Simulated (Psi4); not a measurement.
# AlGeH4Cl (SMILES [Cl][AlH][GeH3]) at B2PLYP/def2-SVP (density fitting for correlation)

Aim: the energy change on altering one bond length of AlGeH4Cl at B2PLYP/def2-SVP (density fitting for correlation), from 2 runs. 

The calculation is run with Psi4 1.11.

### 1 The molecule

AlGeH4Cl: 7 atoms, total charge 0, spin state singlet. SMILES: `[Cl][AlH][GeH3]`. The shape is that of a PBE0-D4/def2-TZVP optimisation.

Bond lengths: Cl1–Al2 2.102 Å, Al2–Ge3 2.467 Å, Al2–H4 1.580 Å, Ge3–H5 1.540 Å, Ge3–H6 1.540 Å, Ge3–H7 1.540 Å. Angles: Cl1–Al2–Ge3 116.8°, Cl1–Al2–H4 116.5°, Ge3–Al2–H4 126.7°, Al2–Ge3–H5 111.0°, Al2–Ge3–H6 111.0°, Al2–Ge3–H7 112.3°, H5–Ge3–H6 107.2°, H5–Ge3–H7 107.6°, H6–Ge3–H7 107.6°.

### 2 The energy at B2PLYP/def2-SVP (density fitting for correlation)

File alclgeh4.xyz:

```xyz
7
AlClGeH4
Cl    -2.499300    -1.527200    -0.126900
Al    -0.425400    -1.314700     0.144500
Ge     0.501100     0.959800    -0.093300
H      0.379500    -2.632000     0.480000
H      0.225700     1.522500    -1.499900
H     -0.144000     1.926400     0.916800
H      2.023700     0.997300     0.133100
```

File run.py:

```python
import psi4

psi4.set_memory(2200000000)
psi4.set_num_threads(1)
psi4.set_output_file('run.log', False)

with open('alclgeh4.xyz') as f:
    atoms = ''.join(f.readlines()[2:])
mol = psi4.geometry('0 1\n' + atoms + 'symmetry c1')

psi4.set_options({
    'basis': 'def2-SVP',
    'reference': 'rks',
    'puream': True,
    'e_convergence': 1e-09,
    'd_convergence': 1e-08,
    'scf_type': 'pk',
    'dft_radial_points': 99,
    'dft_spherical_points': 590,
    'num_frozen_docc': 19,
})

e = psi4.energy("b2plyp")
print(f'total energy {e:.8f} hartree = {e * 27.211386:.5f} eV')
for k, v in sorted(psi4.core.scalar_variables().items()):
    print(f'{k:45s} {v:18.10f}')
```

The run is started by

```bash
$ python run.py
```

run.log:

```text
[...]
  Running in c1 symmetry.
[...]
  Nuclear repulsion =  276.638620203239952
[...]
  Multiplicity = 1
[...]
  Nalpha       = 33
  Nbeta        = 33
[...]
    Number of basis functions: 88
[...]
   @RKS iter   1: -2779.40921532368338   -2.44445e+00   2.63175e-02 DIIS/ADIIS
[...]
   @RKS iter  11: -2780.81664713828422    9.09495e-13   2.81215e-09 DIIS
[...]
    Orbital Energies [Eh]
    ---------------------
    Doubly Occupied:
       1A   -401.415594     2A   -102.865161     3A    -57.086942
       4A    -50.741651     5A    -45.094682     6A    -45.094569
       7A    -45.094537     8A     -9.899485     9A     -7.543238
      10A     -7.540592    11A     -7.539893    12A     -6.611203
      13A     -4.703205    14A     -4.703099    15A     -4.702873
      16A     -4.487872    17A     -2.947264    18A     -2.943463
      19A     -2.940837    20A     -1.381078    21A     -1.381062
      22A     -1.379218    23A     -1.378041    24A     -1.378005
      25A     -0.918299    26A     -0.630037    27A     -0.488225
      28A     -0.412205    29A     -0.399479    30A     -0.392625
      31A     -0.386799    32A     -0.386740    33A     -0.318592
[...]
  @RKS Final Energy: -2780.81664713828422
   => Energetics <=
    Nuclear Repulsion Energy =            276.6386202032399524
    One-Electron Energy =               -4421.5453981268383359
    Two-Electron Energy =                1424.7815307793077864
    DFT Exchange-Correlation Energy =     -60.6913999939932509
    Empirical Dispersion Energy =           0.0000000000000000
    VV10 Nonlocal Energy =                  0.0000000000000000
    Total Energy =                      -2780.8166471382837699
[...]
 Multipole Moments:
 ------------------------------------------------------------------------------------
     Multipole            Electronic (a.u.)      Nuclear  (a.u.)        Total (a.u.)
 ------------------------------------------------------------------------------------
 L = 1.  Multiply by 2.5417464519 to convert [e a0] to [Debye]
 Dipole X            :          3.2894331           -2.8520298            0.4374034
 Dipole Y            :          5.5322267           -5.5384974           -0.0062706
 Dipole Z            :         -0.4236679            0.4896396            0.0659718
 Magnitude           :                                                    0.4423950
[...]
```

Standard output:

```text
total energy -2780.95844673 hartree = -75673.73374 eV
B2PLYP DOUBLE-HYBRID CORRECTION ENERGY             -0.1417995930
B2PLYP TOTAL ENERGY                             -2780.9584467313
CURRENT ENERGY                                  -2780.9584467313
CURRENT REFERENCE ENERGY                        -2780.8166471383
DD SOLVATION ENERGY                                 0.0000000000
DFT FUNCTIONAL TOTAL ENERGY                     -2780.8166471383
DFT TOTAL ENERGY                                -2780.9584467313
DFT VV10 ENERGY                                     0.0000000000
DFT XC ENERGY                                     -60.6913999940
DOUBLE-HYBRID CORRECTION ENERGY                    -0.1417995930
GRID ELECTRONS ALPHA                               32.9999993647
GRID ELECTRONS BETA                                32.9999993647
GRID ELECTRONS TOTAL                               65.9999987295
NUCLEAR REPULSION ENERGY                          276.6386202032
ONE-ELECTRON ENERGY                             -4421.5453981268
PCM POLARIZATION ENERGY                             0.0000000000
PE ENERGY                                           0.0000000000
SCF ITERATION ENERGY                            -2780.8166471383
SCF ITERATIONS                                     11.0000000000
SCF TOTAL ENERGY                                -2780.8166471383
TWO-ELECTRON ENERGY                              1424.7815307793
XC GRID RADIAL POINTS                              99.0000000000
XC GRID SPHERICAL POINTS                          590.0000000000
XC GRID TOTAL POINTS                           387703.0000000000
```

It took 13 s on 1 thread of AMD EPYC 7R43 (Zen 3), shared host; peak memory 1 GiB.

### 3 The distorted shape

File alclgeh4_ase.py:

```python
import numpy as np
from ase.calculators.psi4 import Psi4
from ase import Atoms

mol = Atoms(['Cl', 'Al', 'Ge', 'H', 'H', 'H', 'H'], positions=[
    [-2.638288, -1.868407, -0.091227],
    [-0.564388, -1.655907, 0.180173],
    [0.501100, 0.959800, -0.093300],
    [0.240512, -2.973207, 0.515673],
    [0.225700, 1.522500, -1.499900],
    [-0.144000, 1.926400, 0.916800],
    [2.023700, 0.997300, 0.133100],
])
calc = Psi4(atoms=mol, method='b2plyp', basis='def2-SVP', memory='2200MB', num_threads=1, charge=0, multiplicity=1, label='calc', reference='rks')
calc.psi4.set_options({'puream': True, 'e_convergence': 1e-09, 'd_convergence': 1e-08, 'scf_type': 'pk', 'dft_radial_points': 99, 'dft_spherical_points': 590, 'num_frozen_docc': 19})
mol.calc = calc

print(f'energy: {mol.get_potential_energy():.6f} eV')
```

The run is started by

```bash
$ python alclgeh4_ase.py
```

calc.dat:

```text
[...]
  Running in c1 symmetry.
[...]
  Nuclear repulsion =  257.866592709693634
[...]
  Multiplicity = 1
[...]
  Nalpha       = 33
  Nbeta        = 33
[...]
    Number of basis functions: 88
[...]
   @RKS iter   1: -2779.34434721269645   -2.55109e+00   2.63630e-02 DIIS/ADIIS
[...]
   @RKS iter  10: -2780.80292636258309   -4.45652e-11   9.68482e-09 DIIS
[...]
    Orbital Energies [Eh]
    ---------------------
    Doubly Occupied:
       1A   -401.418187     2A   -102.868375     3A    -57.101015
       4A    -50.743114     5A    -45.096514     6A    -45.095989
       7A    -45.095972     8A     -9.902671     9A     -7.546475
      10A     -7.543726    11A     -7.543038    12A     -6.612724
      13A     -4.704858    14A     -4.704394    15A     -4.704329
      16A     -4.498755    17A     -2.958227    18A     -2.954428
      19A     -2.951838    20A     -1.382302    21A     -1.382283
      22A     -1.380632    23A     -1.379315    24A     -1.379286
      25A     -0.920957    26A     -0.617981    27A     -0.490271
      28A     -0.411727    29A     -0.394630    30A     -0.392260
      31A     -0.389364    32A     -0.386303    33A     -0.298332
[...]
  @RKS Final Energy: -2780.80292636258309
   => Energetics <=
    Nuclear Repulsion Energy =            257.8665927096936343
    One-Electron Energy =               -4383.8639277653646786
    Two-Electron Energy =                1405.8603366910833756
    DFT Exchange-Correlation Energy =     -60.6659279979956310
    Empirical Dispersion Energy =           0.0000000000000000
    VV10 Nonlocal Energy =                  0.0000000000000000
    Total Energy =                      -2780.8029263625835483
[...]
 Multipole Moments:
 ------------------------------------------------------------------------------------
     Multipole            Electronic (a.u.)      Nuclear  (a.u.)        Total (a.u.)
 ------------------------------------------------------------------------------------
 L = 1.  Multiply by 2.5417464519 to convert [e a0] to [Debye]
 Dipole X            :          3.5875256           -3.1932353            0.3942903
 Dipole Y            :          6.2516650           -6.3761359           -0.1244709
 Dipole Z            :         -0.4981160            0.5772143            0.0790982
 Magnitude           :                                                    0.4209684
[...]
```

Standard output:

```text
energy: -75673.347703 eV
```

Wall time 10 s (1 thread of AMD EPYC 7R43 (Zen 3), shared host); peak memory 1.1 GiB.

### 4 Summary of results

Level: B2PLYP/def2-SVP (density fitting for correlation), 19 core orbitals frozen.

| quantity | value |
| --- | --- |
| first shape: total energy | -2780.95845 Eh |
| first shape: HOMO energy (SCF part's orbitals) | -8.67 eV |
| first shape: LUMO energy (SCF part's orbitals) | -0.84 eV |
| first shape: HOMO–LUMO gap (SCF part's orbitals) | 7.83 eV |
| distorted shape: total energy | -2780.94426 Eh |
| distorted shape: HOMO energy (SCF part's orbitals) | -8.12 eV |
| distorted shape: LUMO energy (SCF part's orbitals) | -0.80 eV |
| distorted shape: HOMO–LUMO gap (SCF part's orbitals) | 7.32 eV |
| energy change with the Al2–Ge3 bond stretched from 2.467 to 2.838 Å | 0.386 eV |

**Reading.** With the Al2–Ge3 bond stretched from 2.467 to 2.838 Å the energy rises by 0.39 eV (37.3 kJ/mol). The first shape isn't relaxed at this level, so the change isn't measured from a minimum.
